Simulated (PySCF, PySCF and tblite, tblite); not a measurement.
# C6H10O2: conformers and averaged spectra, part 2 of 3

PySCF and tblite. Atoms count from 0. The steps go on from the part before.

### 9 Shieldings, conformer 2: PBE0/pcSseg-1

The job: settings as JSON, then the geometry in Å.

```
{"job": {"xc": "PBE0", "basis": "pcSseg-1", "kind": "nmr", "pop": false}, "charge": 0, "multiplicity": 1}
O     -1.683402     0.030041     1.962665
C     -1.252362    -0.806274     1.215671
C     -0.850668    -0.575007    -0.222614
C      0.529133    -1.180790    -0.508904
C      1.628266    -0.288331     0.050099
O      1.531597     1.019668    -0.439622
C      0.323794     1.637707    -0.067063
C     -0.887802     0.898378    -0.618290
H     -1.137472    -1.871553     1.556248
H     -1.604187    -1.144686    -0.801601
H      0.663145    -1.273378    -1.598371
H      0.610770    -2.196499    -0.084970
H      2.621104    -0.666724    -0.235796
H      1.583452    -0.286053     1.161485
H      0.362544     2.665715    -0.455987
H      0.251326     1.699311     1.036905
H     -1.809964     1.368303    -0.244108
H     -0.888033     0.976488    -1.717403
```

What it wrote:

```text
coarse grid: 14888 points
cycle   1  E = -384.3764056461  dE =  1.185e+00  |g| = 8.924e-01  |ddm| = 3.711e+00
cycle   2  E = -383.9559147726  dE =  4.205e-01  |g| = 1.729e+00  |ddm| = 2.452e+00
cycle   3  E = -384.5249041196  dE = -5.690e-01  |g| = 1.963e-01  |ddm| = 1.861e+00
cycle   4  E = -384.5315349035  dE = -6.631e-03  |g| = 9.507e-02  |ddm| = 2.323e-01
cycle   5  E = -384.5331284396  dE = -1.594e-03  |g| = 1.816e-02  |ddm| = 8.291e-02
cycle   6  E = -384.5331860356  dE = -5.760e-05  |g| = 7.295e-03  |ddm| = 1.879e-02
cycle   7  E = -384.5331965694  dE = -1.053e-05  |g| = 1.397e-03  |ddm| = 6.326e-03
cycle   8  E = -384.5331969439  dE = -3.745e-07  |g| = 4.471e-04  |ddm| = 1.993e-03
final grid: 143384 points
cycle   9  E = -384.6040575405  dE = -3.666e-05  |g| = 1.405e-02  |ddm| = 3.335e-02
cycle  10  E = -384.6039788103  dE =  7.873e-05  |g| = 2.488e-02  |ddm| = 2.849e-02
cycle  11  E = -384.6040945250  dE = -1.157e-04  |g| = 2.906e-03  |ddm| = 1.956e-02
cycle  12  E = -384.6040961443  dE = -1.619e-06  |g| = 4.071e-04  |ddm| = 2.256e-03
cycle  13  E = -384.6040961702  dE = -2.594e-08  |g| = 1.663e-04  |ddm| = 4.990e-04
cycle  14  E = -384.6040961755  dE = -5.226e-09  |g| = 4.254e-05  |ddm| = 1.873e-04
cycle  15  E = -384.6040961758  dE = -3.632e-10  |g| = 7.729e-06  |ddm| = 4.844e-05
converged SCF energy = -384.6040961758

GIAO shielding tensors (ppm)
atom      isotropic    diamagn.    paramagn.     s11        s22        s33       span
  0 O     -366.148     400.236    -766.384   -996.911   -466.513    364.981   1361.892
  1 C      -23.685     248.221    -271.906   -120.591    -31.478     81.013    201.604
  2 C      136.820     252.533    -115.712    106.843    141.907    161.711     54.867
  3 C      157.120     249.176     -92.056    146.346    161.918    163.096     16.750
  4 C      118.232     244.969    -126.737     93.957    102.700    158.039     64.083
  5 O      292.880     394.968    -102.088    243.090    299.045    336.503     93.413
  6 C      118.832     244.868    -126.036     92.949    101.914    161.634     68.686
  7 C      159.298     247.983     -88.684    148.230    160.153    169.512     21.282
  8 H       21.481      28.087      -6.606     19.184     20.049     25.209      6.025
  9 H       29.149      31.473      -2.324     24.701     27.843     34.902     10.202
 10 H       29.360      30.708      -1.348     25.986     27.182     34.913      8.927
 11 H       29.680      30.962      -1.282     26.028     27.274     35.738      9.710
 12 H       27.578      28.369      -0.791     22.873     26.700     33.161     10.288
 13 H       28.322      29.878      -1.557     23.936     28.181     32.849      8.913
 14 H       27.674      28.405      -0.732     23.047     26.793     33.181     10.134
 15 H       27.896      30.028      -2.131     22.941     28.138     32.610      9.669
 16 H       29.386      30.551      -1.166     25.640     27.201     35.316      9.677
 17 H       29.779      30.498      -0.719     25.815     27.840     35.683      9.868
```

Wall time 21 s (1 thread of Arm Neoverse V2, shared host); peak memory 1.1 GiB.

In short: HOMO -7.24 eV, LUMO -0.81 eV; dipole 2.47 D.

### 10 Single-point energy, conformer 2: PBE0/def2-TZVP

Changed since step 9:

```diff
@@ -1,2 +1,2 @@
-{"job": {"xc": "PBE0", "basis": "pcSseg-1", "kind": "nmr", "pop": false}, "charge": 0, "multiplicity": 1}
+{"job": {"xc": "PBE0", "basis": "def2-TZVP", "kind": "sp"}, "charge": 0, "multiplicity": 1}
 O     -1.683402     0.030041     1.962665
```

What it wrote:

```text
coarse grid: 14888 points
cycle   1  E = -384.6379340127  dE =  1.176e+00  |g| = 9.164e-01  |ddm| = 3.157e+00
cycle   2  E = -384.1735616277  dE =  4.644e-01  |g| = 1.809e+00  |ddm| = 4.796e+00
cycle   3  E = -384.7930415777  dE = -6.195e-01  |g| = 2.019e-01  |ddm| = 4.019e+00
cycle   4  E = -384.7996671130  dE = -6.626e-03  |g| = 1.071e-01  |ddm| = 2.631e-01
cycle   5  E = -384.8017084514  dE = -2.041e-03  |g| = 2.103e-02  |ddm| = 1.080e-01
cycle   6  E = -384.8017863185  dE = -7.787e-05  |g| = 7.808e-03  |ddm| = 2.198e-02
cycle   7  E = -384.8017982071  dE = -1.189e-05  |g| = 1.613e-03  |ddm| = 9.700e-03
cycle   8  E = -384.8017987256  dE = -5.185e-07  |g| = 5.050e-04  |ddm| = 3.132e-03
final grid: 143384 points
cycle   9  E = -384.7901310641  dE = -9.322e-05  |g| = 1.327e-02  |ddm| = 1.120e-01
cycle  10  E = -384.7900630109  dE =  6.805e-05  |g| = 2.325e-02  |ddm| = 2.781e-02
cycle  11  E = -384.7901632188  dE = -1.002e-04  |g| = 2.901e-03  |ddm| = 2.036e-02
cycle  12  E = -384.7901647589  dE = -1.540e-06  |g| = 6.367e-04  |ddm| = 3.525e-03
cycle  13  E = -384.7901648266  dE = -6.767e-08  |g| = 2.001e-04  |ddm| = 7.440e-04
cycle  14  E = -384.7901648337  dE = -7.127e-09  |g| = 6.888e-05  |ddm| = 2.876e-04
cycle  15  E = -384.7901648347  dE = -9.788e-10  |g| = 1.046e-05  |ddm| = 8.411e-05
converged SCF energy = -384.7901648347
```

Run time: 24 s. Hardware: 1 thread of Arm Neoverse V2, shared host; peak memory 1.1 GiB.

In short: HOMO -7.24 eV, LUMO -0.84 eV; dipole 2.45 D.

### 11 Shieldings, conformer 3: PBE0/pcSseg-1

The job: settings as JSON, then the geometry in Å.

```
{"job": {"xc": "PBE0", "basis": "pcSseg-1", "kind": "nmr", "pop": false}, "charge": 0, "multiplicity": 1}
O      3.208590    -0.667609     0.317033
C      2.204492    -0.527335    -0.325737
C      0.865941    -0.119229     0.229581
C     -0.146678    -1.259157     0.061663
C     -1.537978    -0.798095     0.467373
O     -1.938885     0.339896    -0.246399
C     -1.088248     1.432787    -0.029411
C      0.337145     1.137090    -0.470409
H      2.201127    -0.710283    -1.436066
H      1.015501     0.085402     1.303482
H      0.153152    -2.133460     0.661166
H     -0.172505    -1.577490    -0.995272
H     -1.557766    -0.592416     1.558726
H     -2.283441    -1.581005     0.264289
H     -1.094145     1.714926     1.044969
H     -1.505490     2.278430    -0.595673
H      0.345159     0.981577    -1.563526
H      0.985270     2.002289    -0.257443
```

What it wrote:

```text
coarse grid: 14888 points
cycle   1  E = -384.3793422914  dE =  1.183e+00  |g| = 8.841e-01  |ddm| = 3.714e+00
cycle   2  E = -383.9809928104  dE =  3.983e-01  |g| = 1.697e+00  |ddm| = 2.335e+00
cycle   3  E = -384.5243589373  dE = -5.434e-01  |g| = 1.948e-01  |ddm| = 1.752e+00
cycle   4  E = -384.5311024167  dE = -6.743e-03  |g| = 9.210e-02  |ddm| = 2.234e-01
cycle   5  E = -384.5326125665  dE = -1.510e-03  |g| = 1.895e-02  |ddm| = 7.888e-02
cycle   6  E = -384.5326768298  dE = -6.426e-05  |g| = 7.063e-03  |ddm| = 1.950e-02
cycle   7  E = -384.5326863617  dE = -9.532e-06  |g| = 1.469e-03  |ddm| = 5.945e-03
final grid: 143384 points
cycle   8  E = -384.6031188592  dE = -1.944e-05  |g| = 1.654e-02  |ddm| = 3.170e-02
cycle   9  E = -384.6030002973  dE =  1.186e-04  |g| = 3.004e-02  |ddm| = 3.304e-02
cycle  10  E = -384.6031699610  dE = -1.697e-04  |g| = 3.234e-03  |ddm| = 2.280e-02
cycle  11  E = -384.6031719477  dE = -1.987e-06  |g| = 3.582e-04  |ddm| = 2.229e-03
cycle  12  E = -384.6031719676  dE = -1.992e-08  |g| = 1.639e-04  |ddm| = 4.639e-04
cycle  13  E = -384.6031719730  dE = -5.316e-09  |g| = 3.813e-05  |ddm| = 1.828e-04
cycle  14  E = -384.6031719733  dE = -2.893e-10  |g| = 9.556e-06  |ddm| = 4.555e-05
converged SCF energy = -384.6031719733

GIAO shielding tensors (ppm)
atom      isotropic    diamagn.    paramagn.     s11        s22        s33       span
  0 O     -362.898     395.416    -758.314   -973.268   -447.638    332.212   1305.480
  1 C      -21.194     248.202    -269.396   -117.140    -24.646     78.204    195.345
  2 C      134.035     250.158    -116.124    114.462    117.280    170.362     55.900
  3 C      158.680     249.329     -90.650    148.202    159.912    167.925     19.722
  4 C      117.219     243.563    -126.344     91.016    103.162    157.479     66.463
  5 O      290.073     394.656    -104.583    231.276    297.123    341.821    110.544
  6 C      117.379     243.550    -126.171     91.071    103.382    157.685     66.615
  7 C      158.670     249.179     -90.509    148.453    159.419    168.138     19.685
  8 H       21.869      27.825      -5.955     19.305     20.655     25.649      6.344
  9 H       29.391      33.037      -3.646     27.204     27.625     33.344      6.140
 10 H       30.268      30.650      -0.382     26.201     27.873     36.732     10.532
 11 H       29.753      30.998      -1.245     26.561     27.661     35.036      8.475
 12 H       27.979      29.415      -1.436     23.302     27.430     33.205      9.903
 13 H       27.289      27.964      -0.674     22.899     26.229     32.740      9.841
 14 H       27.982      29.393      -1.411     23.353     27.388     33.205      9.851
 15 H       27.289      27.948      -0.658     22.912     26.219     32.738      9.826
 16 H       29.697      30.966      -1.269     26.510     27.533     35.049      8.539
 17 H       30.224      30.552      -0.328     26.218     27.766     36.689     10.470
```

Run time: 20 s. Hardware: 1 thread of Arm Neoverse V2, shared host; peak memory 1.1 GiB.

In short: HOMO -7.25 eV, LUMO -0.74 eV; dipole 1.64 D.

### 12 Single-point energy, conformer 3: PBE0/def2-TZVP

Changed since step 11:

```diff
@@ -1,2 +1,2 @@
-{"job": {"xc": "PBE0", "basis": "pcSseg-1", "kind": "nmr", "pop": false}, "charge": 0, "multiplicity": 1}
+{"job": {"xc": "PBE0", "basis": "def2-TZVP", "kind": "sp"}, "charge": 0, "multiplicity": 1}
 O      3.208590    -0.667609     0.317033
```

What it wrote:

```text
coarse grid: 14888 points
cycle   1  E = -384.6434165947  dE =  1.173e+00  |g| = 9.063e-01  |ddm| = 3.127e+00
cycle   2  E = -384.2048811243  dE =  4.385e-01  |g| = 1.772e+00  |ddm| = 4.038e+00
cycle   3  E = -384.7942082164  dE = -5.893e-01  |g| = 2.012e-01  |ddm| = 3.269e+00
cycle   4  E = -384.8010666710  dE = -6.858e-03  |g| = 1.031e-01  |ddm| = 2.352e-01
cycle   5  E = -384.8029811769  dE = -1.915e-03  |g| = 2.195e-02  |ddm| = 9.729e-02
cycle   6  E = -384.8030670960  dE = -8.592e-05  |g| = 7.644e-03  |ddm| = 2.427e-02
cycle   7  E = -384.8030781042  dE = -1.101e-05  |g| = 1.628e-03  |ddm| = 9.038e-03
cycle   8  E = -384.8030786355  dE = -5.312e-07  |g| = 5.523e-04  |ddm| = 2.953e-03
final grid: 143384 points
cycle   9  E = -384.7908049857  dE = -7.973e-05  |g| = 1.425e-02  |ddm| = 1.056e-01
cycle  10  E = -384.7907226841  dE =  8.230e-05  |g| = 2.536e-02  |ddm| = 2.582e-02
cycle  11  E = -384.7908415682  dE = -1.189e-04  |g| = 2.992e-03  |ddm| = 1.984e-02
cycle  12  E = -384.7908431927  dE = -1.625e-06  |g| = 5.905e-04  |ddm| = 3.168e-03
cycle  13  E = -384.7908432480  dE = -5.527e-08  |g| = 2.000e-04  |ddm| = 6.442e-04
cycle  14  E = -384.7908432558  dE = -7.772e-09  |g| = 5.611e-05  |ddm| = 2.754e-04
cycle  15  E = -384.7908432564  dE = -6.503e-10  |g| = 1.300e-05  |ddm| = 7.235e-05
converged SCF energy = -384.7908432564
```

Wall time 24 s (1 thread of Arm Neoverse V2, shared host); peak memory 1.1 GiB.

In short: HOMO -7.24 eV, LUMO -0.77 eV; dipole 1.74 D.

### 13 Couplings, conformer 1: B3LYP/pcSseg-1+pcJ-1

The job: settings as JSON, then the geometry in Å.

```
{"job": {"xc": "B3LYP", "basis": {"default": "pcSseg-1", "H": "pcJ-1"}, "nuclei": ["H", "F", "P", "Si", "B"], "kind": "j"}, "charge": 0, "multiplicity": 1}
O     -1.395605     2.808604    -0.351074
C     -1.605651     1.641854    -0.158047
C     -0.565381     0.633570     0.251364
C      0.836507     1.217809     0.343003
C      1.840435     0.124301     0.671446
O      1.780187    -0.938221    -0.245103
C      0.522720    -1.553359    -0.275290
C     -0.575516    -0.581384    -0.683087
H     -2.638229     1.215345    -0.283399
H     -0.882760     0.276735     1.254066
H      0.876022     2.019450     1.096555
H      1.096642     1.680430    -0.622886
H      1.659778    -0.252923     1.701254
H      2.869535     0.510752     0.638350
H      0.281003    -1.984203     0.720582
H      0.592692    -2.387404    -0.989212
H     -0.390647    -0.249085    -1.718849
H     -1.554890    -1.087784    -0.668576
```

What it wrote:

```text
coarse grid: 14888 points
cycle   1  E = -384.7947750091  dE =  1.129e+00  |g| = 9.826e-01  |ddm| = 3.379e+00
cycle   2  E = -384.1818081306  dE =  6.130e-01  |g| = 2.017e+00  |ddm| = 3.288e+00
cycle   3  E = -384.9690321171  dE = -7.872e-01  |g| = 2.416e-01  |ddm| = 2.638e+00
cycle   4  E = -384.9789175707  dE = -9.885e-03  |g| = 1.253e-01  |ddm| = 3.013e-01
cycle   5  E = -384.9817372787  dE = -2.820e-03  |g| = 2.632e-02  |ddm| = 1.152e-01
cycle   6  E = -384.9818561275  dE = -1.188e-04  |g| = 1.024e-02  |ddm| = 2.766e-02
cycle   7  E = -384.9818768774  dE = -2.075e-05  |g| = 1.895e-03  |ddm| = 8.975e-03
cycle   8  E = -384.9818775702  dE = -6.929e-07  |g| = 6.094e-04  |ddm| = 2.637e-03
final grid: 143384 points
cycle   9  E = -385.0676662620  dE = -5.322e-05  |g| = 7.200e-03  |ddm| = 2.836e-02
cycle  10  E = -385.0676470394  dE =  1.922e-05  |g| = 1.220e-02  |ddm| = 1.450e-02
cycle  11  E = -385.0676768090  dE = -2.977e-05  |g| = 2.123e-03  |ddm| = 1.052e-02
cycle  12  E = -385.0676776493  dE = -8.403e-07  |g| = 3.816e-04  |ddm| = 2.002e-03
cycle  13  E = -385.0676776722  dE = -2.285e-08  |g| = 1.670e-04  |ddm| = 4.078e-04
cycle  14  E = -385.0676776772  dE = -4.999e-09  |g| = 4.668e-05  |ddm| = 1.665e-04
cycle  15  E = -385.0676776776  dE = -3.890e-10  |g| = 1.121e-05  |ddm| = 5.133e-05
converged SCF energy = -385.0676776776

Indirect spin-spin couplings (Hz)
  i      j    bonds     total        FC       PSO       DSO        SD
  8 H    9 H    3      0.165     0.153     0.094    -0.083         -
  8 H   10 H    4     -0.758    -0.485     1.237    -1.510         -
  8 H   11 H    4     -0.738    -0.481     1.171    -1.428         -
  8 H   13 H    5      0.979     1.162     1.128    -1.311         -
  9 H   10 H    3      3.983     3.947    -0.140     0.175         -
  9 H   11 H    3     12.492    12.824     2.130    -2.462         -
  9 H   13 H    4     -0.548    -0.312     1.222    -1.458         -
  9 H   15 H    4     -0.334    -0.103     1.204    -1.435         -
  9 H   16 H    3     14.350    14.676     2.134    -2.460         -
  9 H   17 H    3      4.199     4.132    -0.169     0.236         -
 10 H   11 H    2    -15.976   -16.057     1.595    -1.514         -
 10 H   12 H    3      2.529     2.509    -0.045     0.065         -
 10 H   13 H    3      1.758     1.817     0.241    -0.300         -
 10 H   14 H    5     -0.231    -0.047     0.845    -1.028         -
 10 H   15 H    5      0.446     0.739     1.533    -1.826         -
 10 H   16 H    4     -0.650    -0.435     1.287    -1.502         -
 10 H   17 H    4      1.852     2.082     1.501    -1.730         -
 11 H   12 H    3     13.755    14.143     2.131    -2.519         -
 11 H   13 H    3      5.552     5.563    -0.072     0.061         -
 11 H   14 H    5     -0.317    -0.044     1.315    -1.588         -
 11 H   17 H    4     -0.588    -0.376     1.278    -1.489         -
 12 H   13 H    2    -13.145   -13.045     1.667    -1.767         -
 12 H   14 H    4      0.261     0.008    -1.547     1.800         -
 12 H   15 H    4     -0.780    -0.473     1.437    -1.744         -
 12 H   16 H    5     -0.307    -0.030     1.329    -1.607         -
 12 H   17 H    5     -0.225    -0.037     0.869    -1.057         -
 13 H   14 H    4     -0.758    -0.449     1.442    -1.750         -
 13 H   17 H    5      0.410     0.706     1.539    -1.835         -
 14 H   15 H    2    -12.896   -12.792     1.677    -1.781         -
 14 H   16 H    3     12.767    13.164     2.154    -2.551         -
 14 H   17 H    3      2.471     2.453    -0.032     0.050         -
 15 H   16 H    3      5.116     5.134    -0.047     0.029         -
 15 H   17 H    3      1.896     1.961     0.235    -0.299         -
 16 H   17 H    2    -14.143   -14.181     1.760    -1.722         -
```

Wall time 40 s (1 thread of Arm Neoverse V2, shared host); peak memory 1 GiB.

This run: HOMO -7.11 eV, LUMO -0.98 eV; dipole 2.54 D.

### 14 Couplings, conformer 2: B3LYP/pcSseg-1+pcJ-1

The job: settings as JSON, then the geometry in Å.

```
{"job": {"xc": "B3LYP", "basis": {"default": "pcSseg-1", "H": "pcJ-1"}, "nuclei": ["H", "F", "P", "Si", "B"], "kind": "j"}, "charge": 0, "multiplicity": 1}
O     -1.683402     0.030041     1.962665
C     -1.252362    -0.806274     1.215671
C     -0.850668    -0.575007    -0.222614
C      0.529133    -1.180790    -0.508904
C      1.628266    -0.288331     0.050099
O      1.531597     1.019668    -0.439622
C      0.323794     1.637707    -0.067063
C     -0.887802     0.898378    -0.618290
H     -1.137472    -1.871553     1.556248
H     -1.604187    -1.144686    -0.801601
H      0.663145    -1.273378    -1.598371
H      0.610770    -2.196499    -0.084970
H      2.621104    -0.666724    -0.235796
H      1.583452    -0.286053     1.161485
H      0.362544     2.665715    -0.455987
H      0.251326     1.699311     1.036905
H     -1.809964     1.368303    -0.244108
H     -0.888033     0.976488    -1.717403
```

What it wrote:

```text
coarse grid: 14888 points
cycle   1  E = -384.7936161341  dE =  1.120e+00  |g| = 9.815e-01  |ddm| = 3.351e+00
cycle   2  E = -384.1936925806  dE =  5.999e-01  |g| = 2.002e+00  |ddm| = 3.025e+00
cycle   3  E = -384.9659721811  dE = -7.723e-01  |g| = 2.506e-01  |ddm| = 2.395e+00
cycle   4  E = -384.9767836849  dE = -1.081e-02  |g| = 1.241e-01  |ddm| = 3.028e-01
cycle   5  E = -384.9795166462  dE = -2.733e-03  |g| = 2.582e-02  |ddm| = 1.122e-01
cycle   6  E = -384.9796302126  dE = -1.136e-04  |g| = 1.034e-02  |ddm| = 2.669e-02
cycle   7  E = -384.9796516246  dE = -2.141e-05  |g| = 1.822e-03  |ddm| = 9.087e-03
cycle   8  E = -384.9796522545  dE = -6.299e-07  |g| = 5.908e-04  |ddm| = 2.367e-03
final grid: 143384 points
cycle   9  E = -385.0665532092  dE = -5.904e-05  |g| = 7.025e-03  |ddm| = 3.232e-02
cycle  10  E = -385.0665345859  dE =  1.862e-05  |g| = 1.195e-02  |ddm| = 1.431e-02
cycle  11  E = -385.0665633528  dE = -2.877e-05  |g| = 2.087e-03  |ddm| = 1.005e-02
cycle  12  E = -385.0665641634  dE = -8.106e-07  |g| = 3.879e-04  |ddm| = 1.841e-03
cycle  13  E = -385.0665641883  dE = -2.490e-08  |g| = 1.526e-04  |ddm| = 4.216e-04
cycle  14  E = -385.0665641922  dE = -3.880e-09  |g| = 5.269e-05  |ddm| = 1.635e-04
cycle  15  E = -385.0665641927  dE = -4.993e-10  |g| = 8.450e-06  |ddm| = 5.427e-05
converged SCF energy = -385.0665641927

Indirect spin-spin couplings (Hz)
  i      j    bonds     total        FC       PSO       DSO        SD
  8 H    9 H    3      0.039     0.035     0.162    -0.158         -
  8 H   10 H    4     -0.371    -0.231     1.007    -1.147         -
  8 H   12 H    5     -0.165    -0.058     0.649    -0.756         -
  8 H   13 H    5      0.156     0.046    -0.605     0.715         -
  8 H   16 H    4     -0.498    -0.196     1.280    -1.583         -
  8 H   17 H    4      1.813     2.026     1.448    -1.662         -
  9 H   10 H    3      8.192     8.137    -0.330     0.386         -
  9 H   11 H    3      2.046     2.074     0.244    -0.272         -
  9 H   12 H    4      1.025     1.231     1.440    -1.646         -
  9 H   13 H    4     -0.981    -0.761     1.359    -1.579         -
  9 H   14 H    4      1.017     1.233     1.436    -1.652         -
  9 H   15 H    4     -1.092    -0.850     1.376    -1.619         -
  9 H   16 H    3      2.066     2.121     0.267    -0.322         -
  9 H   17 H    3      5.853     5.801    -0.326     0.378         -
 10 H   11 H    2    -15.283   -15.310     1.788    -1.761         -
 10 H   12 H    3      5.444     5.465    -0.021    -0.000         -
 10 H   13 H    3     14.422    14.814     2.144    -2.536         -
 10 H   15 H    5     -0.303    -0.018     1.317    -1.602         -
 10 H   16 H    4     -0.472    -0.260     1.289    -1.500         -
 11 H   12 H    3      1.727     1.785     0.210    -0.268         -
 11 H   13 H    3      2.557     2.530    -0.095     0.123         -
 11 H   14 H    5      0.525     0.823     1.544    -1.843         -
 11 H   15 H    5     -0.244    -0.044     0.868    -1.068         -
 11 H   16 H    4      1.890     2.127     1.502    -1.740         -
 11 H   17 H    4     -0.517    -0.306     1.288    -1.499         -
 12 H   13 H    2    -13.366   -13.292     1.580    -1.654         -
 12 H   14 H    4      0.157     0.452     1.719    -2.014         -
 12 H   15 H    4     -0.709    -0.417     1.364    -1.656         -
 12 H   16 H    5      0.622     0.918     1.543    -1.839         -
 13 H   14 H    4     -0.696    -0.399     1.384    -1.681         -
 13 H   15 H    4      0.304     0.002    -1.780     2.082         -
 13 H   16 H    5     -0.241    -0.045     0.840    -1.036         -
 13 H   17 H    5     -0.311    -0.028     1.327    -1.610         -
 14 H   15 H    2    -13.506   -13.439     1.581    -1.647         -
 14 H   16 H    3      1.627     1.673     0.210    -0.256         -
 14 H   17 H    3      5.982     5.993    -0.082     0.072         -
 15 H   16 H    3      2.816     2.762    -0.278     0.332         -
 15 H   17 H    3     13.634    14.020     2.111    -2.498         -
 16 H   17 H    2    -14.456   -14.484     1.797    -1.768         -
```

Run time: 41 s. Hardware: 1 thread of Arm Neoverse V2, shared host; peak memory 1.1 GiB.

Key values: HOMO -6.99 eV, LUMO -1.08 eV; dipole 2.47 D.

(Continued in part 3 of 3.)
